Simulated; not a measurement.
# BeH3: a trial structure relaxed, part 2 of 3

Where does BeH3 go from the start given, Cu3Au (L1_2) type (Pm-3m, No. 221)?

DFT PBE, scalar-relativistic, plane waves, PAW. Earlier steps stand in the parts before.

**4. The relaxation**

input.yaml reads:

```yaml
crystal:
  lattice:
    - [2.5700431603, 0.0, 0.0]
    - [0.0, 2.5700431603, 0.0]
    - [0.0, 0.0, 2.5700431603]
  atoms:
    - { symbol: Be, position: [0.0, 0.0, 0.0] }
    - { symbol: H, position: [0.0, 0.5, 0.5] }
    - { symbol: H, position: [0.5, 0.0, 0.5] }
    - { symbol: H, position: [0.5, 0.5, 0.0] }
basis:
  ecutwfc: 420
kpoints:
  mp_grid: { grid: [18, 18, 18] }
hamiltonian:
  xc: pbe
scf:
  occupations: { method: gaussian, width: 0.1 }
output:
  forces: true
  stress: true
  eigenvalues: true
  write_density: true
  write_potential: true
  elf: true
  volumetric_format: npy
relax:
  adjacent_minimum: "off"
  f_tol: 0.01
  max_steps: 80
  cell: { stress_tol: 0.05 }
```

Run with:

```bash
dft run input.yaml --threads 1 --pin off --max-ram 2560MiB --backend cpu --events-out ev --progress --plain --runs-dir out
```

The program printed:

```text
Warning: RAYON_NUM_THREADS=1 ignored (pool sized by the plan → 1); use --threads N
Engine: dft, x86_64-unknown-linux-gnu
Pseudopotentials: kind: paw
Pseudopotential: Be, paw, valence charge 2, recommended cutoff 420 eV (normal), Be.paw
Pseudopotential: H, paw, valence charge 1, recommended cutoff 420 eV (normal), H.paw
Functional definition: PBE
  parameter kappa = 0.804
  parameter beta = 0.06672455060314922
  exchange = pbe_x(kappa = kappa, mu = beta*pi^2/3)
  correlation = pbe_c(beta = beta)
Crystal: 4 atoms, lattice volume = 16.975 Å³
Basis set: ecut = 420 eV, 341 PW (Γ), exchange–correlation on 36×36×36 points (8 copies of the dense FFT grid, shifted against one another)
Bands: 7, of which v1, the nominal top of the filled ones, is band 3 counted from 1 (2 counted from 0)
Symmetry: 48 space group operations
Space group: Pm-3m (ITA 221), of the structure as read, at distance tolerance 2.6e-5 Å
k-points: 220 of 5832
Non-local potential: Be, projectors of the file, l = 0: 2, l = 1: 2, l = 2: 1
Non-local potential: H, projectors of the file, l = 0: 2, l = 1: 1
PAW form: soft (Blöchl's): semilocal exchange-correlation on the pseudo side does not see the compensation charge
PAW one-centre angular grid: Be, 110 points (default); XC on 64 Gauss nodes
PAW one-centre angular grid: H, 110 points (default); XC on 64 Gauss nodes
Initial density: superposition of atomic densities (neutral atoms: chi_scale 0, normalization atom), corrected by the library's trained network
Initial wavefunctions: pseudopotential atomic-orbital guess
Functional: x = pbe(κ = 0.804, μ = 0.2195149727645171), c = pbe(β = 0.06672455060314922)
SCF iter   1: F=—  HF=-137.650510 eV  |F-HF|=—  |Δ(HF+E_count)|=         —  Δρ=6.59e-3  dr2=9.79e-3  ethr=1.77e-3  ⟨swp⟩=5.3  Hψ=11840  notcnv=0
preconditioner: auto → none  [metal: Δε(μ)=0.021 eV  Ē_g=13.999 eV  σ=0.100 eV  W_gap=0.12  n_scr=0 (ndim 8)  ℏωp=20.2 eV  f_vac=0.000  D(μ)=0.56/eV (n_scr^D=0)]
SCF iter   2: F=—  HF=-137.648540 eV  |F-HF|=—  |Δ(HF+E_count)|=   1.97e-3  Δρ=2.28e-3  dr2=1.08e-3  ethr=1.96e-4  ⟨swp⟩=1.0  Hψ=3300  notcnv=0
SCF iter   3: F=—  HF=-137.648607 eV  |F-HF|=—  |Δ(HF+E_count)|=   6.67e-5  Δρ=4.84e-4  dr2=2.72e-5  ethr=2.17e-5  ⟨swp⟩=1.5  Hψ=1655  notcnv=0
SCF iter   4: F=—  HF=-137.648630 eV  |F-HF|=—  |Δ(HF+E_count)|=   2.32e-5  Δρ=2.01e-5  dr2=3.70e-8  ethr=5.44e-7  ⟨swp⟩=1.9  Hψ=1771  notcnv=0
iter 5 did not close the SCF: its close was put off for the readings that it lacked (scf_convergence_deferred on its scf_iter line)
SCF iter   5: F=-137.648630 eV  HF=-137.648630 eV  |F-HF|=7.03e-10  |Δ(HF+E_count)|=   5.47e-8  Δρ=2.24e-6  dr2=2.92e-10  ethr=7.40e-10  ⟨swp⟩=2.1  Hψ=1994  notcnv=0
SCF iter   6: F=-137.648630 eV  HF=-137.648630 eV  |F-HF|=6.82e-13  |Δ(HF+E_count)|=  7.78e-10  Δρ=7.99e-8  dr2=1.36e-12  ethr=5.84e-12  ⟨swp⟩=4.3  Hψ=6369  notcnv=0
SCF 1 converged in 6 iterations: F = -137.648630 eV  dr2 = 1.36e-12
relax step   1: F+E_penalty+E_count = -137.64862985 eV  Δ(F+E_penalty+E_count) = +0.000e0 eV  max|allowed force component| = 5.793e-31 eV/Å  Δτ_max = 0.0000 Å  P = -0.148 GPa  Ω = 16.975 Å³  (6 SCF iters, accepted)
Crystal: 4 atoms, lattice volume = 16.956 Å³
Initial density: handed on by an earlier stage of this run
Initial wavefunctions: those handed on with the density
iter 1 solved again at ethr=6.70e-9 eV; its pass at ethr=3.10e-3 eV (dr2=3.35e-7 eV) is discarded
SCF iter   1: F=—  HF=-137.648663 eV  |F-HF|=—  |Δ(HF+E_count)|=         —  Δρ=6.30e-5  dr2=3.35e-7  ethr=6.70e-9  ⟨swp⟩=1.0  Hψ=12157  notcnv=0
preconditioner: auto → none  [metal: Δε(μ)=0.021 eV  Ē_g=13.970 eV  σ=0.100 eV  W_gap=0.12  n_scr=0 (ndim 8)  ℏωp=20.2 eV  f_vac=0.000  D(μ)=0.54/eV (n_scr^D=0)]
SCF iter   2: F=—  HF=-137.648667 eV  |F-HF|=—  |Δ(HF+E_count)|=   4.30e-6  Δρ=3.28e-5  dr2=8.84e-8  ethr=6.70e-9  ⟨swp⟩=1.0  Hψ=1540  notcnv=0
SCF iter   3: F=-137.648667 eV  HF=-137.648667 eV  |F-HF|=4.73e-10  |Δ(HF+E_count)|=   7.67e-9  Δρ=2.39e-6  dr2=9.34e-10  ethr=1.09e-9  ⟨swp⟩=5.6  Hψ=4669  notcnv=0
SCF 2 converged in 3 iterations: F = -137.648667 eV  dr2 = 9.34e-10
relax step   2: F+E_penalty+E_count = -137.64866697 eV  Δ(F+E_penalty+E_count) = -3.712e-5 eV  max|allowed force component| = 1.181e-31 eV/Å  Δτ_max = 0.0000 Å  P = -0.020 GPa  Ω = 16.956 Å³  energy of the carried Pulay correction = +2.714e-5 eV  (3 SCF iters, dr2 threshold 5.44e-8 eV, accepted)
Initial wavefunctions: pseudopotential atomic-orbital guess (no wavefunctions were taken with the density)
iter 1 solved again at ethr=3.86e-8 eV; its pass at ethr=3.10e-3 eV (dr2=1.93e-6 eV) is discarded
SCF iter   1: F=—  HF=-137.648648 eV  |F-HF|=—  |Δ(HF+E_count)|=         —  Δρ=5.21e-6  dr2=3.43e-9  ethr=3.86e-8  ⟨swp⟩=2.7  Hψ=15961  notcnv=0
SCF iter   2: F=—  HF=-137.648653 eV  |F-HF|=—  |Δ(HF+E_count)|=   4.42e-6  Δρ=1.25e-6  dr2=9.18e-11  ethr=6.87e-11  ⟨swp⟩=2.0  Hψ=2089  notcnv=0
SCF iter   3: F=-137.648653 eV  HF=-137.648653 eV  |F-HF|=4.91e-11  |Δ(HF+E_count)|=  7.84e-11  Δρ=7.20e-7  dr2=1.90e-11  ethr=1.00e-12  ⟨swp⟩=4.2  Hψ=4019  notcnv=0
SCF 3 converged in 3 iterations: F = -137.648653 eV  dr2 = 1.90e-11
relax step   3: F+E_penalty+E_count = -137.64865256 eV  Δ(F+E_penalty+E_count) = +1.441e-5 eV  max|allowed force component| = 1.592e-31 eV/Å  Δτ_max = 0.0000 Å  P = -0.021 GPa  Ω = 16.956 Å³  stress off target by 2.13e-2 GPa  SCF on the basis re-selected at this cell (its energy is not comparable with the rows above)  (3 SCF iters)
basis re-selected at this cell: Δ(F+E_penalty+E_count) = +1.441e-5 eV, ΔP = -0.001 GPa vs the last step (what re-selecting the basis moved, of the pressure what is left beyond the Pulay correction that the steps carried, after the strain that the cell walked since its last selection, with what the two solves' SCF thresholds leave and, on support functions, any second-order correction that the steps lacked; it is no measure of the basis error at this ecutwfc). This SCF's stress stands 2.13e-2 GPa from its target on what of the cell is left free (relax.cell.stress_tol is 5.00e-2 GPa) and its largest allowed force component is 1.59e-31 eV/Å (relax.f_tol is 1.00e-2 eV/Å): within both
SCF converged after 3 iterations
Free energy (F): -137.648653 eV
Harris-Foulkes:  -137.648653 eV  (|F-HF|=4.91e-11)
Internal energy: -137.645954 eV  (E = F + TS)
E sigma→0 (E₀):  -137.647303 eV
Entropy (-TS):   -0.002698 eV (-0.675 meV/atom)
Fermi energy:    5.966333 eV
--- Per-component energies (eV) ---
  E_band       = -1.308937
  E_kinetic    = 60.642710
  E_local      = -16.386655  (includes V_loc(G=0)·N_el)
  E_nonlocal   = 7.767934
  E_hartree    = 2.654488
  E_xc         = -46.680282
  E_vxc        = -55.831702  (∫ρ·V_xc dr)
  E_paw        = -60.594928  (= ΣΔE_a)
  E_vpaw       = -2.806726  (= ΣTr[D̂ρ^β])
  E_aug_tail   = -0.003470  (compensation charges beyond the density's cutoff)
  E_ewald      = -85.045752
  E_smearing   = -0.002698  (= −TS)
  E_closure    = 0.000000  (closes the sum)
  Σ components = -137.648653   (vs F -137.648653, Δ=0.00e0)
--- Forces (eV/Å), atoms counted from 1 ---
  atom   1  Be     0.00000000    -0.00000000    -0.00000000
  atom   2  H      0.00000000     0.00000000     0.00000000
  atom   3  H      0.00000000     0.00000000     0.00000000
  atom   4  H     -0.00000000    -0.00000000    -0.00000000
  max |Σ_I F_I| component: 1.52e-31 eV/Å
--- Stress (GPa, compression-positive) ---
       -0.021278       0.000000       0.000000
        0.000000      -0.021278       0.000000
        0.000000       0.000000      -0.021278
  P = ⅓ Tr σ = -0.0213 GPa (-0.213 kbar)
--- Band table (eV; the first three rows and the last of 220) ---
  k-point 0: bands = ["-8.5601", "8.7081", "8.7081", "12.1298", "12.1298", "12.1298", "18.8751"]
  k-point 1: bands = ["-8.5001", "7.9649", "8.7569", "12.1887", "12.1887", "12.8010", "18.9714"]
  k-point 2: bands = ["-8.3206", "6.5114", "8.9013", "12.3641", "12.3641", "14.0070", "19.2481"]
  k-point 219: bands = ["4.1163", "4.1163", "4.1163", "6.6471", "6.6471", "6.6471", "12.8156"]
--- Relaxed structure (2 steps of the walk, 2 accepted, 1 SCFs on fresh bases) ---
  F+E_penalty+E_count = -137.64865256 eV   max|allowed force component| = 1.592e-31 eV/Å   (the final SCF, on the basis selected at the relaxed cell)
  cell:  # Å, volume = 16.9563 Å³
    - [2.5690784055381823, -3.209883240645393e-35, 0.0]
    - [-3.209883240645393e-35, 2.5690784055381823, 0.0]
    - [0.0, 0.0, 2.5690784055381823]
  atoms:
    - { symbol: Be, position: [7.318129867889519e-38, -3.6590649339447597e-38, -2.5918376615442046e-38] }
    - { symbol: H, position: [7.318129867889376e-38, 0.5, 0.5] }
    - { symbol: H, position: [0.5, 2.4393766226298367e-38, 0.5] }
    - { symbol: H, position: [0.5, 0.5, 6.555824673317695e-38] }
```

It took 9.8 s on 1 thread of Intel Xeon Platinum 8259CL at 2.50GHz (Skylake/Cascade Lake), shared host; peak memory 0.38 GiB.

Step by step:

```csv
step,E - E(step 1) (eV/cell),largest force component (eV/Å),pressure (GPa),volume (Å³)
1,0.0000,0.0000,-0.15,16.98
2,0.0000,0.0000,-0.02,16.96
3,0.0000,0.0000,-0.02,16.96
```

Step 1 is the start. Step 3 repeats the geometry before it on a plane-wave basis chosen anew for that cell, so its energy need not be comparable with the rows above.

|  | before | after | change |
| --- | --- | --- | --- |
| a (Å) | 2.570 | 2.569 | 0.0 % |
| b (Å) | 2.570 | 2.569 | 0.0 % |
| c (Å) | 2.570 | 2.569 | 0.0 % |
| volume (Å³/atom) | 4.24 | 4.24 | -0.1 % |
| shortest distance (Å) | 1.817 | 1.817 | 0.0 % |
| space group (0.01 Å) | Pm-3m | Pm-3m | same |

The run keeps the 48 symmetry operations of the start, so it could not have lowered the symmetry.

Density in a lattice plane of the grid's cell (edges 2.57 and 2.57 Å, at 0.000 of the third edge), which holds Be and H.

Values in e/Å³, 12 rows by 12 columns:
```
0.08 0.11 0.17 0.21 0.22 0.22 0.22 0.22 0.22 0.21 0.17 0.11
0.15 0.17 0.20 0.23 0.24 0.25 0.26 0.25 0.24 0.23 0.20 0.17
0.20 0.21 0.23 0.25 0.29 0.34 0.36 0.34 0.29 0.25 0.23 0.21
0.21 0.22 0.24 0.29 0.40 0.53 0.61 0.53 0.40 0.29 0.24 0.22
0.21 0.22 0.25 0.34 0.53 0.87 1.09 0.87 0.53 0.34 0.25 0.22
0.21 0.22 0.26 0.36 0.61 1.09 1.43 1.09 0.61 0.36 0.26 0.22
0.21 0.22 0.25 0.34 0.53 0.87 1.09 0.87 0.53 0.34 0.25 0.22
0.21 0.22 0.24 0.29 0.40 0.53 0.61 0.53 0.40 0.29 0.24 0.22
0.20 0.21 0.23 0.25 0.29 0.34 0.36 0.34 0.29 0.25 0.23 0.21
0.15 0.17 0.20 0.23 0.24 0.25 0.26 0.25 0.24 0.23 0.20 0.17
0.08 0.11 0.17 0.21 0.22 0.22 0.22 0.22 0.22 0.21 0.17 0.11
0.04 0.08 0.15 0.20 0.21 0.21 0.21 0.21 0.21 0.20 0.15 0.08
```
Columns run along the first of these edges and rows up along the second, over one cell in 12 and 12 even steps from the bottom left corner. Atoms in the plane (fractional): Be at (0.00, 1.00), H at (0.50, 0.50).

ELF in the same plane.

Ten even steps from ' ' (0.00) to '@' (1.00):
```
          ....::::--------------::::....        
          ..::::------------------::::..        
        ..::::----==============----::::..      
    ....::----====++++++++++++++====----::....  
....::::----==++++******##******++++==----::::..
::::::----==++**####%%%%%%%%%%####**++==----::::
::------==++**####%%@@@@@@@@@@%%####**++==------
--------==++**##%%@@@@@@@@@@@@@@%%##**++==------
--------==++**%%@@@@@@@@@@@@@@@@@@%%**++==------
--------==++##%%@@@@@@@@@@@@@@@@@@%%##++==------
--------==++**%%@@@@@@@@@@@@@@@@@@%%**++==------
--------==++**##%%@@@@@@@@@@@@@@%%##**++==------
::------==++**####%%@@@@@@@@@@%%####**++==------
::::::----==++**####%%%%%%%%%%####**++==----::::
....::::----==++++******##******++++==----::::..
    ....::----====++++++++++++++====----::....  
        ..::::----==============----::::..      
          ..::::------------------::::..        
          ....::::--------------::::....        
            ..::::--------------::::..          
```
Columns run along the first of these edges and rows up along the second, over one cell in 24 and 20 even steps from the bottom left corner. Atoms in the plane (fractional): Be at (0.00, 1.00), H at (0.50, 0.50).

Both are smooth fields of the valence electrons: close to the nuclei they are not physical.

Maxima of ELF outside the ion cores: 1.00 at H.

**5. Variant: xc_grid 4, f_tol 0.005, max_displacement 0.3**

input.yaml: that of step 4 with these lines changed.

```diff
@@ -12,2 +12,3 @@
   ecutwfc: 420
+  xc_grid: 4
 kpoints:
@@ -20,12 +21,9 @@
   forces: true
+  eigenvalues: true
   stress: true
-  eigenvalues: true
-  write_density: true
-  write_potential: true
-  elf: true
-  volumetric_format: npy
 relax:
   adjacent_minimum: "off"
-  f_tol: 0.01
+  f_tol: 0.005
   max_steps: 80
   cell: { stress_tol: 0.05 }
+  max_displacement: 0.3
```

Run with:

```bash
dft run input.yaml --threads 1 --pin off --max-ram 2560MiB --backend cpu --events-out ev --progress --plain --runs-dir out
```

The program printed, cut to the lines that bear on the results:

```text
Warning: RAYON_NUM_THREADS=1 ignored (pool sized by the plan → 1); use --threads N
[...]
[... 4 set-up lines as earlier in the session ...]
[...]
Crystal: 4 atoms, lattice volume = 16.975 Å³
[...]
    - [6.419766481290786e-35, 2.5690794111656876, -3.009265538105056e-35]
    - [3.209883240645393e-35, -3.009265538105056e-35, 2.5690794111656876]
  atoms:
    - { symbol: Be, position: [2.43937662262984e-38, -3.6590649339447587e-38, -2.591837661544204e-38] }
    - { symbol: H, position: [2.195438960366853e-37, 0.49999999999999994, 0.49999999999999994] }
    - { symbol: H, position: [0.49999999999999994, 2.4393766226298367e-38, 0.49999999999999994] }
    - { symbol: H, position: [0.49999999999999994, 0.49999999999999994, 6.555824673317728e-38] }
```

Wall time 8.3 s (1 thread of Intel Xeon Platinum 8259CL at 2.50GHz (Skylake/Cascade Lake), shared host); peak memory 0.38 GiB.

```tsv
run	ending	energy change	pressure (GPa)	gap (eV)	force (eV/Å)	cycles	time
step 4	converged	0	0.0	0.00	0.00	-	9.8 s
variant	converged	0.0 meV/atom	0.0	0.00	0.00	-	8.3 s
```

Changing the numerical grids, convergence setting and walk settings hardly moves the energy: 0.0 meV/atom.

**6. Stability test: the unmoved cell on a coarse mesh**

input.yaml reads:

```yaml
crystal:
  lattice:
    - [-2.5690784055, 0.0, 0.0]
    - [0.0, 0.0, -2.5690784055]
    - [0.0, -5.1381568111, 0.0]
  atoms:
    - { symbol: Be, position: [1.0, 0.0, 0.5] }
    - { symbol: Be, position: [1.0, 0.0, 0.0] }
    - { symbol: H, position: [1.0, 0.5, 0.75] }
    - { symbol: H, position: [1.0, 0.5, 0.25] }
    - { symbol: H, position: [0.5, 0.5, 1.0] }
    - { symbol: H, position: [0.5, 0.5, 0.5] }
    - { symbol: H, position: [0.5, 1.0, 0.75] }
    - { symbol: H, position: [0.5, 1.0, 0.25] }
basis:
  ecutwfc: 420
kpoints:
  mp_grid: { grid: [10, 10, 6] }
hamiltonian:
  xc: pbe
scf:
  occupations: { method: gaussian, width: 0.1 }
output:
  forces: true
  stress: true
  eigenvalues: true
```

Run with:

```bash
dft run input.yaml --threads 1 --pin off --max-ram 2560MiB --backend cpu --events-out ev --progress --plain --runs-dir out
```

The program printed, cut to the lines that bear on the results:

```text
[...]
SCF converged after 6 iterations
Free energy (F): -275.301979 eV
[...]
E sigma→0 (E₀):  -275.299268 eV
Entropy (-TS):   -0.005422 eV (-0.678 meV/atom)
Fermi energy:    5.907423 eV
[...]
--- Forces (eV/Å), atoms counted from 1 ---
  atom   1  Be    -0.00000000     0.00000000    -0.00000000
  atom   2  Be    -0.00000000     0.00000000    -0.00000000
  atom   3  H      0.00000000     0.00000000     0.00000000
[...]
  atom   8  H      0.00000000     0.00000000     0.00000000
[...]
--- Stress (GPa, compression-positive) ---
        0.589359       0.000000      -0.000000
        0.000000      -1.425304       0.000000
        0.000000       0.000000       0.589359
  P = ⅓ Tr σ = -0.0822 GPa (-0.822 kbar)
--- Band table (eV; the first three rows and the last of 84) ---
  k-point 0: bands = ["-8.5572", "-4.6423", "-2.4006", "8.7110", "8.7165", "10.8983", "12.1256", "12.1256", "12.1262", "15.1536", "15.1536", "18.5219", "18.8745"]
[...]
```

It took 2.4 s on 1 thread of Intel Xeon Platinum 8259CL at 2.50GHz (Skylake/Cascade Lake), shared host; peak memory 0.36 GiB.

The cell is 2 times the relaxed one, so that distortions of longer period can show.

(Continued in part 3 of 3.)
